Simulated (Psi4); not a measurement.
**PBE/def2-TZVP run of AlH3Br− (SMILES [AlH3-][Br])**

Aim: the energy change on altering one bond length of AlH3Br− at PBE/def2-TZVP, from 2 runs. 

Program for the calculation: Psi4 1.11.

6 further runs of the same task are left out: 6 that didn't finish.

### 1 The structure to begin with

AlH3Br− has 5 atoms, charge -1, and is taken as a singlet. SMILES: `[AlH3-][Br]`. Geometry: a GFN2-xTB relaxation, a rough one for these elements and not checked as a minimum.

Bond lengths: Al1–Br2 2.304 Å, Al1–H3 1.604 Å, Al1–H4 1.604 Å, Al1–H5 1.604 Å. Angles: Br2–Al1–H3 106.9°, Br2–Al1–H4 106.9°, Br2–Al1–H5 106.9°, H3–Al1–H4 112.0°, H3–Al1–H5 111.9°, H4–Al1–H5 111.9°.

### 2 Energy and gradient at PBE/def2-TZVP

job.py reads:

```python
import psi4

psi4.set_memory('1600 MB')
psi4.set_num_threads(1)
psi4.set_output_file('run.log', False)

molecule = psi4.geometry("""
-1 1
Al
Br 1 2.304403
H 1 1.604056 2 106.94297
H 1 1.603931 3 111.96225 2 116.73852
H 1 1.604055 4 111.90552 3 -126.52665
symmetry c1
no_reorient
no_com
""")

psi4.set_options({
    'basis': 'def2-TZVP',
    'reference': 'rks',
    'puream': True,
    'e_convergence': 1e-09,
    'd_convergence': 1e-08,
    'scf_type': 'pk',
    'dft_radial_points': 99,
    'dft_spherical_points': 590,
})

energy_value = psi4.gradient("PBE")
print('gradient / Eh bohr^-1')
print(energy_value.np.round(6))
for k, v in sorted(psi4.core.scalar_variables().items()):
    print(f'{k:45s} {v:18.10f}')
```

Started as:

```bash
$ python job.py
```

run.log:

```text
[...]
  Running in c1 symmetry.
[...]
  Nuclear repulsion =  135.491164928514365
[...]
  Multiplicity = 1
[...]
  Nalpha       = 26
  Nbeta        = 26
[...]
    Number of basis functions: 103
[...]
   @RKS iter   1: -2817.45662158600271   -1.27821e+00   1.62950e-02 ADIIS/DIIS
[...]
   @RKS iter  10: -2817.96534630592350   -3.59250e-11   5.82299e-09 DIIS
[...]
    Orbital Energies [Eh]
    ---------------------
    Doubly Occupied:
       1A   -480.797274     2A    -61.603428     3A    -55.515677
       4A    -55.514525     5A    -55.514524     6A    -55.143419
       7A     -8.199225     8A     -6.071275     9A     -6.067679
      10A     -6.067678    11A     -3.705518    12A     -2.309895
      13A     -2.305887    14A     -2.305882    15A     -2.274511
      16A     -2.273416    17A     -2.273415    18A     -2.270686
      19A     -2.270685    20A     -0.497174    21A     -0.185164
      22A     -0.096052    23A     -0.088443    24A     -0.088415
      25A     -0.045493    26A     -0.045432
[...]
  @RKS Final Energy: -2817.96534630592350
   => Energetics <=
    Nuclear Repulsion Energy =            135.4911649285143653
    One-Electron Energy =               -4202.3117751647150726
    Two-Electron Energy =                1359.6149652127833178
    DFT Exchange-Correlation Energy =    -110.7597012825062848
    Empirical Dispersion Energy =           0.0000000000000000
    VV10 Nonlocal Energy =                  0.0000000000000000
    Total Energy =                      -2817.9653463059235037
[...]
 Multipole Moments:
 ------------------------------------------------------------------------------------
     Multipole            Electronic (a.u.)      Nuclear  (a.u.)        Total (a.u.)
 ------------------------------------------------------------------------------------
 L = 1.  Multiply by 2.5417464519 to convert [e a0] to [Debye]
 Dipole X            :         -0.0019087            0.0011157           -0.0007931
 Dipole Y            :          0.0019186           -0.0012313            0.0006873
 Dipole Z            :         11.7916906           -9.8924487            1.8992419
 Magnitude           :                                                    1.8992422
[...]
  -Total Gradient:
     Atom            X                  Y                   Z
    ------   -----------------  -----------------  -----------------
       1       -0.000050795117     0.000028160867     0.015563930822
       2       -0.000001898092    -0.000024912146    -0.024940613183
       3        0.000031885037    -0.007233139192     0.003106797449
       4        0.006290504308     0.003609231353     0.003143238056
       5       -0.006270063858     0.003621337423     0.003121594628
[...]
```

Standard output:

```text
Memory set to   1.490 GiB by Python driver.
  Threads set to 1 by Python driver.
gradient / Eh bohr^-1
[[-5.1000e-05  2.8000e-05  1.5564e-02]
 [-2.0000e-06 -2.5000e-05 -2.4941e-02]
 [ 3.2000e-05 -7.2330e-03  3.1070e-03]
 [ 6.2910e-03  3.6090e-03  3.1430e-03]
 [-6.2700e-03  3.6210e-03  3.1220e-03]]
CURRENT ENERGY                                  -2817.9653463059
CURRENT REFERENCE ENERGY                        -2817.9653463059
DD SOLVATION ENERGY                                 0.0000000000
DFT FUNCTIONAL TOTAL ENERGY                     -2817.9653463059
DFT TOTAL ENERGY                                -2817.9653463059
DFT VV10 ENERGY                                     0.0000000000
DFT XC ENERGY                                    -110.7597012825
GRID ELECTRONS ALPHA                               25.9999996442
GRID ELECTRONS BETA                                25.9999996442
GRID ELECTRONS TOTAL                               51.9999992883
NUCLEAR REPULSION ENERGY                          135.4911649285
ONE-ELECTRON ENERGY                             -4202.3117751647
PCM POLARIZATION ENERGY                             0.0000000000
PE ENERGY                                           0.0000000000
SCF ITERATION ENERGY                            -2817.9653463059
SCF ITERATIONS                                     10.0000000000
SCF TOTAL ENERGY                                -2817.9653463059
TWO-ELECTRON ENERGY                              1359.6149652128
XC GRID RADIAL POINTS                              99.0000000000
XC GRID SPHERICAL POINTS                          590.0000000000
XC GRID TOTAL POINTS                           277910.0000000000
```

Run time: 17 s. Hardware: 1 thread of Intel Xeon 6975P-C (Granite Rapids), shared host; peak memory 0.69 GiB.

### 3 The distorted shape

input.dat reads:

```
memory 1.6 GB

molecule m {
  -1 1
  Al
  Br 1 R2
  H 1 R3 2 A3
  H 1 R4 3 A4 2 D4
  H 1 R5 4 A5 3 D5

  R2 = 3.4566
  R3 = 1.604056
  A3 = 106.94297
  R4 = 1.603931
  A4 = 111.96225
  D4 = 116.73851
  R5 = 1.604055
  A5 = 111.90552
  D5 = -126.52665
  symmetry c1
}

set basis def2-TZVP
set puream true
set e_convergence 1e-09
set d_convergence 1e-08
set scf_type pk
set dft_radial_points 99
set dft_spherical_points 590

e, wfn = gradient("pbe", return_wfn=True)
oeprop(wfn, "WIBERG_LOWDIN_INDICES", "QUADRUPOLE", "LOWDIN_CHARGES", title="PBE")
```

Started as:

```bash
$ psi4 -i input.dat -o output.dat -n 1
```

output.dat:

```text
[...]
  Running in c1 symmetry.
[...]
  Nuclear repulsion =   96.310790392846229
[...]
  Multiplicity = 1
[...]
  Nalpha       = 26
  Nbeta        = 26
[...]
    Number of basis functions: 103
[...]
   @RKS iter   1: -2817.36593437271813   -1.46654e+00   1.68386e-02 DIIS/ADIIS
[...]
   @RKS iter  11: -2817.93040487977487   -1.40972e-11   5.22261e-09 DIIS
[...]
    Orbital Energies [Eh]
    ---------------------
    Doubly Occupied:
       1A   -480.768092     2A    -61.573325     3A    -55.485873
       4A    -55.484467     5A    -55.484467     6A    -55.213392
       7A     -8.168208     8A     -6.040562     9A     -6.036498
      10A     -6.036498    11A     -3.772292    12A     -2.378828
      13A     -2.371620    14A     -2.371615    15A     -2.243293
      16A     -2.242307    17A     -2.242307    18A     -2.239343
      19A     -2.239342    20A     -0.449596    21A     -0.216226
      22A     -0.105365    23A     -0.105276    24A     -0.057238
      25A     -0.039339    26A     -0.039337
[...]
  @RKS Final Energy: -2817.93040487977487
   => Energetics <=
    Nuclear Repulsion Energy =             96.3107903928462292
    One-Electron Energy =               -4124.1959231962173362
    Two-Electron Energy =                1320.6181198022804892
    DFT Exchange-Correlation Energy =    -110.6633918786842656
    Empirical Dispersion Energy =           0.0000000000000000
    VV10 Nonlocal Energy =                  0.0000000000000000
    Total Energy =                      -2817.9304048797748692
[...]
  -Total Gradient:
     Atom            X                  Y                   Z
    ------   -----------------  -----------------  -----------------
       1       -0.000054914392     0.000026517946    -0.004220193001
       2        0.000000186528    -0.000007167008     0.020207822375
       3        0.000033353299    -0.004629445754    -0.005334418848
       4        0.004029008892     0.002296174511    -0.005319041230
       5       -0.004007753257     0.002314117346    -0.005331525302
[...]
 Multipole Moments:
 ------------------------------------------------------------------------------------
     Multipole            Electronic (a.u.)      Nuclear  (a.u.)        Total (a.u.)
 ------------------------------------------------------------------------------------
 L = 1.  Multiply by 2.5417464519 to convert [e a0] to [Debye]
 Dipole X            :         -0.0019042            0.0011154           -0.0007888
 Dipole Y            :          0.0018126           -0.0012313            0.0005813
 Dipole Z            :         14.9962093          -14.1406020            0.8556074
 Magnitude           :                                                    0.8556079
 L = 2.  Multiply by 1.3450342976 to convert [e a0^2] to [Debye ang]
 Quadrupole XX       :        -43.9427344           12.6152949          -31.3274395
 Quadrupole XY       :         -0.0073247            0.0067297           -0.0005950
[...]
```

It took 15 s on 1 thread of Intel Xeon 6975P-C (Granite Rapids), shared host; peak memory 0.75 GiB.

### 4 What came out

At PBE/def2-TZVP:

| quantity | value |
| --- | --- |
| first shape: total energy | -2817.96535 Eh |
| first shape: HOMO energy | -1.24 eV |
| first shape: LUMO energy | 4.52 eV |
| first shape: HOMO–LUMO gap (to an unbound level, set by the basis) | 5.76 eV |
| first shape: largest force on an atom | 1.282 eV/Å |
| distorted shape: total energy | -2817.93040 Eh |
| distorted shape: HOMO energy | -1.07 eV |
| distorted shape: LUMO energy | 1.92 eV |
| distorted shape: HOMO–LUMO gap (to an unbound level, set by the basis) | 2.99 eV |
| distorted shape: largest force on an atom | 1.039 eV/Å |
| energy change with the Al1–Br2 bond stretched from 2.304 to 3.457 Å | 0.951 eV |

In words: With the Al1–Br2 bond stretched from 2.304 to 3.457 Å the energy rises by 0.95 eV (21.9 kcal/mol). The first shape isn't relaxed at this level, so the change isn't measured from a minimum. The largest force (first shape) is 1.28 eV/Å: the shape isn't a stationary point for this species at this level.
